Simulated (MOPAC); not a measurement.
# C2H5AlBN (SMILES B[C]1=C[NH][AlH]1): PM3, part 2 of 2

MOPAC 23.2.5. The steps go on from the part before.

## 3. The doublet cation: the energy at PM3

Input file mol.mop:

```
PM3 DOUBLET 1SCF DISP CHARGE=1 AUX(PRECISION=6) THREADS=1


B     -1.182175 +1     0.574029 +1    -1.394528 +1
C     -0.183084 +1     0.203043 +1    -0.418452 +1
C     -0.422474 +1    -0.507749 +1     0.730638 +1
N      0.838210 +1    -0.644645 +1     1.390581 +1
Al     1.712740 +1     0.267747 +1     0.101252 +1
H     -2.284695 +1     0.297070 +1    -1.279612 +1
H     -0.943125 +1     1.163531 +1    -2.339484 +1
H     -1.361792 +1    -0.917443 +1     1.124278 +1
H      0.908221 +1    -1.127075 +1     2.242351 +1
H      3.107278 +1     0.751211 +1    -0.271031 +1
```

Started as:

```sh
$ mopac mol.mop
```

mol.out:

```text
MOPAC v23.2.5
PM3 CALCULATION RESULTS

 *  PM3        - The PM3 Hamiltonian to be used
 *  DOUBLET    - SPIN STATE DEFINED AS A DOUBLET
 *
 *
 *
 *                 CHARGE ON SYSTEM = +1
 *
 *
 *
 *  1SCF       - DO 1 SCF AND THEN STOP
 *  THREADS=1  - MULTI-THREADING NOT USED
 *  AUX        - OUTPUT AUXILIARY INFORMATION
 *  DISP       - PRINT DISPERSION AND HYDROGEN BOND ENERGIES
PM3 DOUBLET 1SCF DISP CHARGE=1 AUX(PRECISION=6) THREADS=1

   ATOM   CHEMICAL          X               Y               Z
  NUMBER   SYMBOL      (ANGSTROMS)     (ANGSTROMS)     (ANGSTROMS)

     1       B         -1.18217500  *   0.57402900  *  -1.39452800  *
     2       C         -0.18308400  *   0.20304300  *  -0.41845200  *
     3       C         -0.42247400  *  -0.50774900  *   0.73063800  *
     4       N          0.83821000  *  -0.64464500  *   1.39058100  *
     5      Al          1.71274000  *   0.26774700  *   0.10125200  *
     6       H         -2.28469500  *   0.29707000  *  -1.27961200  *
     7       H         -0.94312500  *   1.16353100  *  -2.33948400  *
     8       H         -1.36179200  *  -0.91744300  *   1.12427800  *
     9       H          0.90822100  *  -1.12707500  *   2.24235100  *
    10       H          3.10727800  *   0.75121100  *  -0.27103100  *

          CARTESIAN COORDINATES

    NO.       ATOM           X           Y           Z

     1         B         -1.1822      0.5740     -1.3945
     2         C         -0.1831      0.2030     -0.4185
     3         C         -0.4225     -0.5077      0.7306
     4         N          0.8382     -0.6446      1.3906
     5        Al          1.7127      0.2677      0.1013
     6         H         -2.2847      0.2971     -1.2796
     7         H         -0.9431      1.1635     -2.3395
     8         H         -1.3618     -0.9174      1.1243
     9         H          0.9082     -1.1271      2.2424
    10         H          3.1073      0.7512     -0.2710

           Empirical Formula: C2 H5 N B Al  =    10 atoms

      MOLECULAR POINT GROUP   :   Cs

 DOUBLET STATE CALCULATION

          UHF CALCULATION, NO. OF ALPHA ELECTRONS =   12
                           NO. OF BETA  ELECTRONS =   11

 -------------------------------------------------------------------------------
 PM3 DOUBLET 1SCF DISP CHARGE=1 AUX(PRECISION=6) THREADS=1

     1SCF WAS SPECIFIED, SO BFGS WAS NOT USED
     SCF FIELD WAS ACHIEVED

                              PM3 CALCULATION

          FINAL HEAT OF FORMATION =        274.19084 KCAL/MOL =    1147.21447 KJ/MOL

          TOTAL ENERGY            =     -14085.08497 KCAL/MOL = ELECTRONIC ENERGY + CORE-CORE REPULSION
          ENERGY OF ATOMS         =      14359.27580 KCAL/MOL
                              SUM =        274.19084 KCAL/MOL
          DISPERSION ENERGY       =          0.00000 KCAL/MOL
                              SUM =        274.19084 KCAL/MOL = FINAL HEAT OF FORMATION

          TOTAL ENERGY            =       -610.78709 EV
          ELECTRONIC ENERGY       =      -2033.43154 EV
          CORE-CORE REPULSION     =       1422.64445 EV
          COSMO AREA              =        129.17 SQUARE ANGSTROMS
          COSMO VOLUME            =        119.94 CUBIC ANGSTROMS

          IONIZATION POTENTIAL    =         15.160336 EV
          ALPHA SOMO LUMO (EV)    =        -15.411 -6.251
          BETA  SOMO LUMO (EV)    =        -15.160 -7.345
          NO. OF ALPHA ELECTRONS  =         12
          NO. OF BETA  ELECTRONS  =         11
          MOLECULAR WEIGHT        =         80.8597         POINT GROUP:  Cs

          MOLECULAR DIMENSIONS (Angstroms)

            Atom       Atom       Distance
            H    10    H     6     5.50426
            H     9    H     7     4.85752
            N     4    H     9     0.00332

          SCF CALCULATIONS        =          1

          WALL-CLOCK TIME         =      0.066 SECONDS
          COMPUTATION TIME        =      0.065 SECONDS

   ATOM   CHEMICAL          X               Y               Z
  NUMBER   SYMBOL      (ANGSTROMS)     (ANGSTROMS)     (ANGSTROMS)

     1       B         -1.18217500  *   0.57402900  *  -1.39452800  *
     2       C         -0.18308400  *   0.20304300  *  -0.41845200  *
     3       C         -0.42247400  *  -0.50774900  *   0.73063800  *
     4       N          0.83821000  *  -0.64464500  *   1.39058100  *
     5      Al          1.71274000  *   0.26774700  *   0.10125200  *
     6       H         -2.28469500  *   0.29707000  *  -1.27961200  *
     7       H         -0.94312500  *   1.16353100  *  -2.33948400  *
     8       H         -1.36179200  *  -0.91744300  *   1.12427800  *
     9       H          0.90822100  *  -1.12707500  *   2.24235100  *
    10       H          3.10727800  *   0.75121100  *  -0.27103100  *

                             CARTESIAN COORDINATES

   1    B       -1.182175000     0.574029000    -1.394528000
   2    C       -0.183084000     0.203043000    -0.418452000
   3    C       -0.422474000    -0.507749000     0.730638000
   4    N        0.838210000    -0.644645000     1.390581000
   5   Al        1.712740000     0.267747000     0.101252000
   6    H       -2.284695000     0.297070000    -1.279612000
   7    H       -0.943125000     1.163531000    -2.339484000
   8    H       -1.361792000    -0.917443000     1.124278000
   9    H        0.908221000    -1.127075000     2.242351000
  10    H        3.107278000     0.751211000    -0.271031000

           Empirical Formula: C2 H5 N B Al  =    10 atoms

      MOLECULAR POINT GROUP   :   Cs

          ALPHA EIGENVALUES
 -40.60231 -32.51989 -26.73811 -24.16638 -22.63731 -20.21069 -19.21553 -18.97644
 -17.58085 -16.58431 -16.22106 -15.41054  -6.25106  -5.56743  -5.39753  -3.20983
  -3.03103  -2.93572  -2.35063  -1.84710  -1.07794  -0.55753   0.01528   0.66345
   0.90658

           BETA EIGENVALUES
 -40.44273 -31.77653 -26.57815 -24.14236 -22.44148 -19.50333 -18.73530 -17.62681
 -17.37286 -17.17431 -15.16034  -7.34453  -6.42393  -5.06255  -4.50204  -4.43139
  -3.01699  -2.39418  -1.97030  -1.89589  -0.76499  -0.47657   0.28333   0.80115
   1.00290

              NET ATOMIC CHARGES AND DIPOLE CONTRIBUTIONS

  ATOM NO.   TYPE          CHARGE      No. of ELECS.   s-Pop       p-Pop
    1          B          -0.109551        3.1096     1.05534     2.05422
    2          C          -0.210713        4.2107     1.28684     2.92388
    3          C           0.026565        3.9734     1.24965     2.72379
    4          N           0.092305        4.9077     1.44481     3.46289
    5         Al           0.830808        2.1692     0.86803     1.30116
    6          H           0.078007        0.9220     0.92199
    7          H           0.084350        0.9156     0.91565
    8          H           0.172217        0.8278     0.82778
    9          H           0.105930        0.8941     0.89407
   10          H          -0.069917        1.0699     1.06992
 DIPOLE           X         Y         Z       TOTAL
 POINT-CHG.     2.797    -0.846     2.391     3.775
 HYBRID        -1.054    -0.886     1.177     1.811
 SUM            1.743    -1.732     3.568     4.332

          ATOMIC ORBITAL ELECTRON POPULATIONS

     Atom    s        px        py        pz
    1  B   1.05534   0.93353   0.35819   0.76250
    2  C   1.28684   1.11141   0.86957   0.94290
    3  C   1.24965   0.94394   0.85370   0.92615
    4  N   1.44481   1.16360   1.17127   1.12802
    5 Al   0.86803   0.80451   0.19112   0.30553
    6  H   0.92199
    7  H   0.91565
    8  H   0.82778
    9  H   0.89407
   10  H   1.06992

                    (SZ)    =    0.500000
                    (S**2)  =    1.417059

          ATOMIC ORBITAL SPIN POPULATIONS

    Atom   Total    s     px     py     pz
         Atomic
    1  B  0.0266 -0.009 -0.020  0.057 -0.001
    2  C  1.0810  0.113  0.332  0.446  0.189
    3  C -0.4287 -0.036 -0.046 -0.234 -0.113
    4  N  0.7333  0.010  0.067  0.480  0.177
    5 Al  0.0792  0.052  0.065  0.004 -0.042
    6  H  0.0268  0.027
    7  H  0.0027  0.003
    8  H  0.0391  0.039
    9  H -0.0270 -0.027
   10  H -0.5331 -0.533

 *                    *
 * JOB ENDED NORMALLY *
 *                    *

 TOTAL JOB TIME:             0.07 SECONDS

 == MOPAC DONE ==
```

It took 0.08 s on 1 thread of Intel Xeon 6975P-C (Granite Rapids), shared host.

## 4. Outcome

What follows sums up all 2 parts.

Level: PM3.

| quantity | value |
| --- | --- |
| run 2, PM3: heat of formation | 88.7 kcal/mol |
| run 2, PM3: lowest harmonic wavenumber | 172 cm⁻¹ |
| run 2, PM3: highest harmonic wavenumber | 3554 cm⁻¹ |
| run 2, PM3: zero-point energy | 168.4 kJ/mol |
| doublet cation: total energy | -22.44601 Eh |
| doublet cation: HOMO energy (over α and β) | -15.16 eV |
| doublet cation: LUMO energy (over α and β) | -7.34 eV |
| doublet cation: heat of formation | 274.2 kcal/mol |
| doublet cation: ⟨S²⟩ | 1.417 |
| vertical ionisation energy (to the doublet cation) | 8.044 eV |

In words: Removing an electron at fixed nuclei costs 8.04 eV (186 kcal/mol). All 24 modes (run 2, PM3) are real, so the shape is a minimum at this level. ⟨S²⟩ (doublet cation) is 1.42 where a pure doublet has 0.75: the reference is spin-contaminated.
